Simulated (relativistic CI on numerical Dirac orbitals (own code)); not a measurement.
# Sg LX (Sg⁵⁹⁺): levels and lines

Aim: the low levels of Sg⁵⁹⁺, their labels and the strongest lines; runs with one setting changed show what the result hangs on.

Program: relativistic CI on numerical Dirac orbitals (own code) version 4. Level of theory: Dirac-Coulomb-Breit CI, KLI orbitals optimised for each configuration, model QED (radiative potential, 1s self-energy scaled to tabulated hydrogen-like ionisation energies). These are calculated values, not measurements, unless marked.

## Step 1: The system

```
ion                       : Sg⁵⁹⁺ (Sg LX)
nuclear charge            : 106
electrons                 : 47
isotope                   : A = 269
first configuration typed : [Kr] 4d10 4f
```

The outer shells:

first configuration typed
```
[Kr] core
4d [↑↓][↑↓][↑↓][↑↓][↑↓]
4f [↑ ][  ][  ][  ][  ][  ][  ]
```

## Step 2: The main run

Settings of the run:

```ini
atom Sg  Z=106  charge=59  electrons=47
nucleus A=269  rms_radius_fm=5.9666
hamiltonian dirac-coulomb  breit=on  qed=on  c_scale=1
orbitals kli  potential=per-configuration
slater_scale 1
correlation none
mixing on
configurations
  [Kr] 4d10 4f
  [Kr] 4d9 4f2
  [Ar] 3d10 4s2 4p5 4d10 4f2
  [Kr] 4d10 5s
  [Kr] 4d10 5p
  [Ar] 3d10 4s 4p6 4d10 4f2
  [Kr] 4d9 4f 5s
  [Kr] 4d10 5d
  [Kr] 4d9 4f 5p
  [Kr] 4d10 5f
  [Kr] 4d10 5g
  [Ar] 3d10 4s2 4p5 4d10 4f 5s
  [Kr] 4d10 6s
  [Kr] 4d9 4f 5f
  [Kr] 4d10 6p
  [Kr] 4d10 6d
  [Kr] 4d10 6f
  [Ar] 3d10 4s 4p6 4d10 5s2
  [Kr] 4d10 7s
  [Kr] 4d10 7p
  [Ar] 3d10 4s 4p6 4d10 4f 5p
  [Ar] 3d10 4s 4p6 4d10 5s 5d
  [Kr] 4d10 8s
  [Ar] 3d10 4p6 4d10 4f3
  [Ar] 3d10 4p6 4d9 4f4
  [Ar] 3d10 4p5 4d10 4f4
  [Ar] 3d10 4p6 4d9 4f3 5s
end
```

Command:

```
$ python run_levels.py task.json out
```

The settings of every run stand in task.json; they run in order.

The program writes no log. Results of the run, from its result record (rounded, main fields):

```text
{
  "status": "converged",
  "levels [i, E_cm, J2, conf, term, w_term, jj, w_jj, g, tau_s, A_per_gI_MHz, B_per_Q_MHz]": [
    [0, 0, 5, "4s2 4p6 4d10 4f", "2F*", 0.9998, "4f5/2", 0.9998, 0.8468, "-", 2.392e+04, 2.569e+04],
    [1, 278654.12, 7, "4s2 4p6 4d10 4f", "2F*", 0.9998, "4f7/2", 0.9998, 1.134, 4.039e-06, 1.259e+04, 2.759e+04],
    [2, 2854768.2, 5, "4s2 4p6 4d9 4f2", "4F", 0.3457, "4d5/2^5 4f5/2^2", 0.9875, 0.8911, 6.907e-10, 2.528e+04, 4.24e+04],
    [3, 2858038, 3, "4s2 4p6 4d9 4f2", "4F", 0.8422, "4d5/2^5 4f5/2^2", 0.9479, 0.4683, 1.456e-10, 8733, -4850],
    [4, 2889808.5, 7, "4s2 4p6 4d9 4f2", "4G", 0.3394, "4d5/2^5 4f5/2^2", 0.9659, 0.9716, 1.771e-10, 2.815e+04, 3.087e+04],
    [5, 2905969.7, 13, "4s2 4p6 4d9 4f2", "2K", 0.4463, "4d5/2^5 4f5/2^2", 0.9959, 0.9721, 9.717, 3.075e+04, -6.853e+04],
    [6, 2926609.1, 9, "4s2 4p6 4d9 4f2", "4H", 0.3092, "4d5/2^5 4f5/2^2", 0.99, 0.9713, 1.442e-08, 2.987e+04, 4644],
    [7, 2941151, 5, "4s2 4p6 4d9 4f2", "2D", 0.2472, "4d5/2^5 4f5/2^2", 0.9648, 1.01, 4.76e-10, 3.164e+04, 9341],
    [8, 2943897, 11, "4s2 4p6 4d9 4f2", "4I", 0.3059, "4d5/2^5 4f5/2^2", 0.9932, 0.9654, 0.002145, 3.001e+04, -1.174e+04],
    [9, 2978131.9, 3, "4s2 4p6 4d9 4f2", "4D", 0.3339, "4d5/2^5 4f5/2^2", 0.9554, 1.103, 4.378e-09, 3.843e+04, 8019],
    [10, 2979570, 7, "4s2 4p6 4d9 4f2", "4G", 0.3036, "4d5/2^5 4f5/2^2", 0.9772, 1.008, 1.081e-08, 3.139e+04, -1.763e+04],
    [11, 3003585.1, 1, "4s2 4p6 4d9 4f2", "4P", 0.5373, "4d5/2^5 4f5/2^2", 0.9461, 1.784, 9.907e-05, 6.619e+04, "-"],
    [12, 3011254.6, 9, "4s2 4p6 4d9 4f2", "2H", 0.3031, "4d5/2^5 4f5/2^2", 0.9827, 0.9976, 2.074e-08, 3.258e+04, -7.401e+04],
    [13, 3119897.8, 7, "4s2 4p6 4d9 4f2", "4F", 0.4069, "4d5/2^5 4f5/2 4f7/2", 0.9896, 1.171, 2.616e-08, 1.531e+04, 2.767e+04],
    [14, 3121820.9, 5, "4s2 4p6 4d9 4f2", "2D", 0.3069, "4d5/2^5 4f5/2^2", 0.9306, 1.188, 4.639e-10, 4.026e+04, -8.968e+04],
    [15, 3151903.3, 15, "4s2 4p6 4d9 4f2", "4K", 0.6985, "4d5/2^5 4f5/2 4f7/2", 0.9993, 1.08, 3.127e-06, 2.512e+04, -6.483e+04],
    [16, 3153191.1, 9, "4s2 4p6 4d9 4f2", "4F", 0.4109, "4d5/2^5 4f5/2 4f7/2", 0.9575, 1.196, 8.986e-11, 1.986e+04, 1.451e+04],
    [17, 3159149.5, 5, "4s2 4p6 4d9 4f2", "4F", 0.4641, "4d5/2^5 4f5/2 4f7/2", 0.9605, 0.9644, 5.444e-11, 5755, -4480],
    [18, 3175403.9, 11, "4s2 4p6 4d9 4f2", "4H", 0.509, "4d5/2^5 4f5/2 4f7/2", 0.9898, 1.146, 4.291e-06, 2.347e+04, -3.278e+04],
    [19, 3181095.5, 7, "4s2 4p6 4d9 4f2", "2G", 0.3816, "4d5/2^5 4f5/2 4f7/2", 0.9775, 1.096, 1.274e-10, 1.81e+04, 1.382e+04],
    [20, 3188074.4, 13, "4s2 4p6 4d9 4f2", "4H", 0.3701, "4d5/2^5 4f5/2 4f7/2", 0.9904, 1.119, 6.853e-06, 2.465e+04, -6.305e+04],
    [21, 3206117.8, 9, "4s2 4p6 4d9 4f2", "2H", 0.4561, "4d5/2^5 4f5/2 4f7/2", 0.9888, 0.9972, 5.935e-09, 2.317e+04, 3.417e+04],
    [22, 3209799.1, 17, "4s2 4p6 4d9 4f2", "2L", 0.7226, "4d5/2^5 4f5/2 4f7/2", 0.9723, 1.082, 0.0007615, 2.423e+04, -4.091e+04],
    [23, 3210714.2, 5, "4s2 4p6 4d9 4f2", "4D", 0.3294, "4d5/2^5 4f5/2 4f7/2", 0.9728, 1.144, 4.935e-10, 1.785e+04, 3.863e+04],
    [24, 3215429.6, 13, "4s2 4p6 4d9 4f2", "4I", 0.4087, "4d5/2^5 4f5/2 4f7/2", 0.9979, 1.055, 2.738e-06, 2.504e+04, -1.264e+04],
    [25, 3221260.9, 11, "4s2 4p6 4d9 4f2", "2H", 0.3523, "4d5/2^5 4f5/2 4f7/2", 0.9947, 1.055, 4.131e-06, 2.569e+04, -8560],
    [26, 3222043.8, 3, "4s2 4p6 4d9 4f2", "2D", 0.5648, "4d5/2^5 4f5/2 4f7/2", 0.9715, 0.93, 1.897e-10, 1785, -1.933e+04],
    [27, 3222400.3, 9, "4s2 4p6 4d9 4f2", "4G", 0.5221, "4d5/2^5 4f5/2 4f7/2", 0.9811, 1.107, 7.966e-08, 2.103e+04, 1.777e+04],
    [28, 3224562.6, 7, "4s2 4p6 4d9 4f2", "2G", 0.269, "4d5/2^5 4f5/2 4f7/2", 0.9698, 1.09, 1.892e-10, 2.137e+04, 2.544e+04],
    [29, 3236043.4, 1, "4s2 4p6 4d9 4f2", "4D", 0.4477, "4d5/2^5 4f5/2 4f7/2", 0.9874, 0.6026, 1.208e-06, 1457, "-"],
    [30, 3265106.2, 3, "4s2 4p6 4d9 4f2", "4P", 0.4346, "4d5/2^5 4f5/2 4f7/2", 0.9734, 1.222, 5.967e-11, 1.722e+04, 3.396e+04],
    [31, 3268101.9, 11, "4s2 4p6 4d9 4f2", "4H", 0.5741, "4d5/2^5 4f5/2 4f7/2", 0.9908, 1.103, 2.858e-06, 2.395e+04, -2.548e+04],
    [32, 3286499, 7, "4s2 4p6 4d9 4f2", "4D", 0.3342, "4d5/2^5 4f5/2 4f7/2", 0.9938, 1.115, 1.839e-10, 2.482e+04, -1.185e+04],
    [33, 3288750.1, 9, "4s2 4p6 4d9 4f2", "2H", 0.4344, "4d5/2^5 4f5/2 4f7/2", 0.9765, 1.036, 2.836e-08, 1.877e+04, 2.113e+04],
    [34, 3316754.9, 5, "4s2 4p6 4d9 4f2", "2D", 0.3503, "4d5/2^5 4f5/2 4f7/2", 0.9296, 1.163, 4.712e-11, 2.736e+04, -6506],
    "... 365 more rows left out ..."
  ],
  "lines, the strongest and those to the lowest levels [upper, lower, type, S_au, A_per_s, branching]": [
    [1, 0, "M1", 3.393, 2.476e+05, 0.9999],
    [29, 0, "M2", 2.494e-05, 4.956e+05, 0.5988],
    [38, 1, "M2", 4.22e-06, 1.064e+04, 0.1369],
    [40, 0, "M2", 3.221e-06, 7.689e+04, 0.1873],
    [49, 1, "M2", 5.739e-05, 1.801e+05, 0.2504],
    [52, 1, "M2", 5.688e-05, 1.89e+05, 0.2827],
    [234, 1, "E1", 0.05027, 1.459e+13, 0.9923],
    [238, 64, "E1", 0.2292, 2.106e+13, 0.6009],
    [249, 67, "E1", 0.1472, 2.235e+13, 0.6441],
    [264, 71, "E1", 0.2616, 2.007e+13, 0.5698],
    [265, 76, "E1", 0.1619, 1.472e+13, 0.4191],
    [274, 1, "E1", 0.04734, 1.467e+13, 0.864],
    [279, 81, "E1", 0.3066, 2.032e+13, 0.5764],
    [279, 87, "E1", 0.1619, 1.022e+13, 0.29],
    [289, 85, "E1", 0.1291, 9.845e+12, 0.2816],
    [299, 93, "E1", 0.1375, 1.071e+13, 0.3048],
    [301, 96, "E1", 0.3074, 2.034e+13, 0.5744],
    [301, 99, "E1", 0.1645, 1.061e+13, 0.2997],
    [302, 97, "E1", 0.1518, 1.398e+13, 0.3952],
    [304, 104, "E1", 0.1342, 2.015e+13, 0.5705],
    [333, 1, "E1", 0.03027, 1.444e+13, 0.7426],
    [353, 0, "E1", 0.1759, 9.682e+13, 0.9625],
    [354, 1, "E1", 0.2425, 1.01e+14, 0.9968],
    [356, 112, "E1", 0.2329, 1.459e+13, 0.5739],
    [360, 122, "E1", 0.2685, 1.399e+13, 0.5555],
    [366, 127, "E1", 0.3171, 1.432e+13, 0.5678],
    [372, 143, "E1", 0.3174, 1.427e+13, 0.5673],
    [373, 144, "E1", 0.1986, 1.242e+13, 0.4933]
  ],
  "n_levels_all": 3043,
  "total_energy [Ha]": -37990.675587,
  "configurations [conf, odd, states, E_av_cm, breit_Ha, qed_Ha, corr_Ha]": [
    ["4s2 4p6 4d10 4f", 1, 14, 161396, 62.5, 46.05, "-"],
    ["4s2 4p6 4d9 4f2", 0, 910, 3.66807e+06, 62.39, 46.05, "-"],
    ["4s2 4p5 4d10 4f2", 1, 546, 8.54953e+06, 62.24, 46, "-"],
    ["4s2 4p6 4d10 5s", 0, 2, 5.75276e+06, 62.58, 46.15, "-"],
    ["4s2 4p6 4d10 5p", 1, 6, 7.9467e+06, 62.59, 46.08, "-"],
    ["4s 4p6 4d10 4f2", 0, 182, 1.36297e+07, 62.25, 45.83, "-"],
    ["4s2 4p6 4d9 4f 5s", 1, 280, 9.21694e+06, 62.47, 46.15, "-"],
    ["4s2 4p6 4d10 5d", 0, 10, 1.00823e+07, 62.52, 46.06, "-"],
    ["4s2 4p6 4d9 4f 5p", 0, 840, 1.14096e+07, 62.48, 46.08, "-"],
    ["4s2 4p6 4d10 5f", 1, 14, 1.16917e+07, 62.48, 46.06, "-"],
    ["4s2 4p6 4d10 5g", 0, 18, 1.29763e+07, 62.45, 46.06, "-"],
    ["4s2 4p5 4d10 4f 5s", 0, 168, 1.41106e+07, 62.32, 46.1, "-"],
    ["4s2 4p6 4d10 6s", 0, 2, 1.41921e+07, 62.52, 46.11, "-"],
    ["4s2 4p6 4d9 4f 5f", 0, 1960, 1.51543e+07, 62.37, 46.05, "-"],
    "... 13 more rows left out ..."
  ],
  "radial 4s2 4p6 4d10 4f [Ha, bohr]": {"<r^-3>(4f)": 182.84, "<r^1>(4f)": 0.23929, "<r^2>(4f)": 0.06472, "<r^4>(4f)": 0.0065102, "<r^6>(4f)": 0.00094106, "zeta(4f)": 0.3616},
  "radial 4s2 4p6 4d9 4f2 [Ha, bohr]": {"<r^-3>(4d)": 796.34, "<r^1>(4d)": 0.26096, "<r^2>(4d)": 0.078086, "<r^4>(4d)": 0.0089401, "zeta(4d)": 1.6351, "<r^-3>(4f)": 182.36, "<r^1>(4f)": 0.23955, "<r^2>(4f)": 0.064868, "<r^4>(4f)": 0.006541, "<r^6>(4f)": 0.00094779, "F2(4f,4f)": 2.0396, "F4(4f,4f)": 1.3424, "F6(4f,4f)": 0.98607, "F2(4d,4f)": 1.7561, "F4(4d,4f)": 1.1366, "G1(4d,4f)": 1.7069, "G3(4d,4f)": 1.2037, "G5(4d,4f)": 0.89253, "zeta(4f)": 0.35955},
  "ionisation_energy [eV]": 3641.89
}
```

It took 5.2 s on 1 thread of Intel Xeon Platinum 8259CL at 2.50GHz (Skylake/Cascade Lake), shared host.

The lowest levels, by name:

| level | energy (eV) | LS purity (%) | jj purity (%) | radiative lifetime (s) |
| --- | --- | --- | --- | --- |
| 4f 2F°5/2 | 0.00 | 100 | 100 | - |
| 4f 2F°7/2 | 34.55 | 100 | 100 | 4e-06 |
| 4d9 4f2 [4d5/2^5 4f5/2^2] J=5/2 | 353.95 | 35 | 99 | 6.9e-10 |
| 4d9 4f2 4F3/2 | 354.35 | 84 | 95 | 1.5e-10 |
| 4d9 4f2 [4d5/2^5 4f5/2^2] J=7/2 | 358.29 | 34 | 97 | 1.8e-10 |
| 4d9 4f2 [4d5/2^5 4f5/2^2] J=13/2 | 360.29 | 45 | 100 | 9.7 |
| 4d9 4f2 [4d5/2^5 4f5/2^2] J=9/2 | 362.85 | 31 | 99 | 1.4e-08 |
| 4d9 4f2 [4d5/2^5 4f5/2^2] J=5/2 (ii) | 364.66 | 25 | 96 | 4.8e-10 |
| 4d9 4f2 [4d5/2^5 4f5/2^2] J=11/2 | 365.00 | 31 | 99 | 0.0021 |
| 4d9 4f2 [4d5/2^5 4f5/2^2] J=3/2 (ii) | 369.24 | 33 | 96 | 4.4e-09 |
| 4d9 4f2 [4d5/2^5 4f5/2^2] J=7/2 (ii) | 369.42 | 30 | 98 | 1.1e-08 |
| 4d9 4f2 [4d5/2^5 4f5/2^2] J=1/2 | 372.40 | 54 | 95 | 9.9e-05 |
| 4d9 4f2 [4d5/2^5 4f5/2^2] J=9/2 (ii) | 373.35 | 30 | 98 | 2.1e-08 |
| 4d9 4f2 [4d5/2^5 4f5/2 4f7/2] J=7/2 | 386.82 | 41 | 99 | 2.6e-08 |

Where the configurations lie:

| configuration | levels among the lowest 60 | parity | lowest (eV) | highest (eV) |
| --- | --- | --- | --- | --- |
| 4f | 2 | odd | 0.00 | 34.55 |
| 4d9 4f2 | 58 | even | 353.95 | 452.63 |

The strongest allowed lines among the lowest 400 of 3043 levels, ranked by gA:

| upper | lower | wavelength (nm) | A (1/s) |
| --- | --- | --- | --- |
| 5g 2G9/2 | 4f 2F°7/2 | 0.7865 | 1.01e+14 |
| 5g 2G7/2 | 4f 2F°5/2 | 0.7720 | 9.68e+13 |
| 4p5 4d10 4f2 [4p1/2 4p3/2^4 4f7/2^2] J=13/2° | 4d9 4f2 [4d3/2^3 4d5/2^6 4f7/2^2] J=15/2 | 1.298 | 2.03e+13 |
| 4p5 4d10 4f2 [4p1/2 4p3/2^4 4f5/2 4f7/2] J=13/2° | 4d9 4f2 [4d3/2^3 4d5/2^6 4f5/2 4f7/2] J=15/2 | 1.297 | 2.03e+13 |
| 4p5 4d10 4f2 [4p1/2 4p3/2^4 4f5/2 4f7/2] J=11/2° | 4d9 4f2 [4d3/2^3 4d5/2^6 4f5/2 4f7/2] J=13/2 | 1.301 | 2.01e+13 |
| 4p5 4d10 4f2 [4p1/2 4p3/2^4 4f5/2^2] J=9/2° | 4d9 4f2 [4d3/2^3 4d5/2^6 4f5/2^2] J=11/2 | 1.302 | 2.11e+13 |
| 4s 4p6 4d10 4f2 [4s 4f5/2 4f7/2] J=13/2 | 4p5 4d10 4f2 [4p3/2^3 4f5/2 4f7/2] J=15/2° | 1.474 | 1.43e+13 |
| 4s 4p6 4d10 4f2 [4s 4f7/2^2] J=13/2 | 4p5 4d10 4f2 [4p3/2^3 4f7/2^2] J=15/2° | 1.477 | 1.43e+13 |
| 4s 4p6 4d10 4f2 4H11/2 | 4p5 4d10 4f2 [4p3/2^3 4f5/2 4f7/2] J=13/2° | 1.480 | 1.4e+13 |
| 4p5 4d10 4f2 [4p1/2 4p3/2^4 4f7/2^2] J=13/2° | 4d9 4f2 [4d3/2^3 4d5/2^6 4f7/2^2] J=13/2 | 1.309 | 1.06e+13 |

## Step 3: Correlation estimate p86

Settings: those of step 2 with these lines changed.

```diff
@@ -5,3 +5,3 @@
 slater_scale 1
-correlation none
+correlation p86
 mixing on
```

Results of the run:

```text
{
  "status": "converged",
  "levels [i, E_cm, J2, conf, term, w_term, w_jj]": [
    [0, 0, 5, "4s2 4p6 4d10 4f", "2F*", 0.9998, 0.9998],
    [1, 278654.22, 7, "4s2 4p6 4d10 4f", "2F*", 0.9998, 0.9998],
    [2, 2837834.5, 5, "4s2 4p6 4d9 4f2", "4F", 0.3457, 0.9875],
    [3, 2841104.1, 3, "4s2 4p6 4d9 4f2", "4F", 0.8422, 0.9479],
    [4, 2872874.7, 7, "4s2 4p6 4d9 4f2", "4G", 0.3394, 0.9659],
    [5, 2889035.7, 13, "4s2 4p6 4d9 4f2", "2K", 0.4463, 0.9959],
    [6, 2909675.3, 9, "4s2 4p6 4d9 4f2", "4H", 0.3092, 0.99],
    [7, 2924217.4, 5, "4s2 4p6 4d9 4f2", "2D", 0.2472, 0.9648],
    [8, 2926963.1, 11, "4s2 4p6 4d9 4f2", "4I", 0.3059, 0.9932],
    [9, 2961198.3, 3, "4s2 4p6 4d9 4f2", "4D", 0.3339, 0.9554],
    [10, 2962636.4, 7, "4s2 4p6 4d9 4f2", "4G", 0.3036, 0.9772],
    [11, 2986651.7, 1, "4s2 4p6 4d9 4f2", "4P", 0.5373, 0.9461],
    [12, 2994321, 9, "4s2 4p6 4d9 4f2", "2H", 0.3031, 0.9827],
    [13, 3102964, 7, "4s2 4p6 4d9 4f2", "4F", 0.4069, 0.9896],
    [14, 3104888.4, 5, "4s2 4p6 4d9 4f2", "2D", 0.3069, 0.9306],
    [15, 3134969.2, 15, "4s2 4p6 4d9 4f2", "4K", 0.6985, 0.9993],
    "... 384 more rows left out ..."
  ],
  "n_levels_all": 3043,
  "total_energy [Ha]": -37994.570976,
  "configurations [conf, odd, states, E_av_cm, breit_Ha, qed_Ha, corr_Ha]": [
    ["4s2 4p6 4d10 4f", 1, 14, 161399, 62.5, 46.05, -3.895],
    ["4s2 4p6 4d9 4f2", 0, 910, 3.65114e+06, 62.39, 46.05, -3.973],
    ["4s2 4p5 4d10 4f2", 1, 546, 8.53431e+06, 62.24, 46, -3.965],
    ["4s2 4p6 4d10 5s", 0, 2, 5.74666e+06, 62.58, 46.15, -3.923],
    ["4s2 4p6 4d10 5p", 1, 6, 7.94206e+06, 62.59, 46.08, -3.917],
    ["4s 4p6 4d10 4f2", 0, 182, 1.36149e+07, 62.25, 45.83, -3.963],
    ["4s2 4p6 4d9 4f 5s", 1, 280, 9.23158e+06, 62.47, 46.15, -3.829],
    ["4s2 4p6 4d10 5d", 0, 10, 1.00792e+07, 62.52, 46.06, -3.909],
    ["4s2 4p6 4d9 4f 5p", 0, 840, 1.14257e+07, 62.48, 46.08, -3.822],
    ["4s2 4p6 4d10 5f", 1, 14, 1.16913e+07, 62.48, 46.06, -3.897],
    ["4s2 4p6 4d10 5g", 0, 18, 1.29759e+07, 62.45, 46.06, -3.897],
    ["4s2 4p5 4d10 4f 5s", 0, 168, 1.4127e+07, 62.32, 46.1, -3.821],
    ["4s2 4p6 4d10 6s", 0, 2, 1.41842e+07, 62.52, 46.11, -3.931],
    ["4s2 4p6 4d9 4f 5f", 0, 1960, 1.51744e+07, 62.37, 46.05, -3.804],
    "... 13 more rows left out ..."
  ],
  "ionisation_energy [eV]": 3641.78
}
```

Wall time 5.2 s (1 thread of Intel Xeon Platinum 8259CL at 2.50GHz (Skylake/Cascade Lake), shared host).

Shifts of the excitation energies against the main run, counted from its lowest level (eV):

| level | main run | shift |
| --- | --- | --- |
| 4f 2F°7/2 | 34.55 | +0.00 |
| 4d9 4f2 [4d5/2^5 4f5/2^2] J=5/2 | 353.95 | -2.10 |
| 4d9 4f2 4F3/2 | 354.35 | -2.10 |
| 4d9 4f2 [4d5/2^5 4f5/2^2] J=7/2 | 358.29 | -2.10 |
| 4d9 4f2 [4d5/2^5 4f5/2^2] J=13/2 | 360.29 | -2.10 |
| 4d9 4f2 [4d5/2^5 4f5/2^2] J=9/2 | 362.85 | -2.10 |
| 4d9 4f2 [4d5/2^5 4f5/2^2] J=5/2 (ii) | 364.66 | -2.10 |
| 4d9 4f2 [4d5/2^5 4f5/2^2] J=11/2 | 365.00 | -2.10 |
| 4d9 4f2 [4d5/2^5 4f5/2^2] J=3/2 (ii) | 369.24 | -2.10 |
| 4d9 4f2 [4d5/2^5 4f5/2^2] J=7/2 (ii) | 369.42 | -2.10 |
| 4d9 4f2 [4d5/2^5 4f5/2^2] J=1/2 | 372.40 | -2.10 |
| 4d9 4f2 [4d5/2^5 4f5/2^2] J=9/2 (ii) | 373.35 | -2.10 |

(Continued in part 2 of 2.)
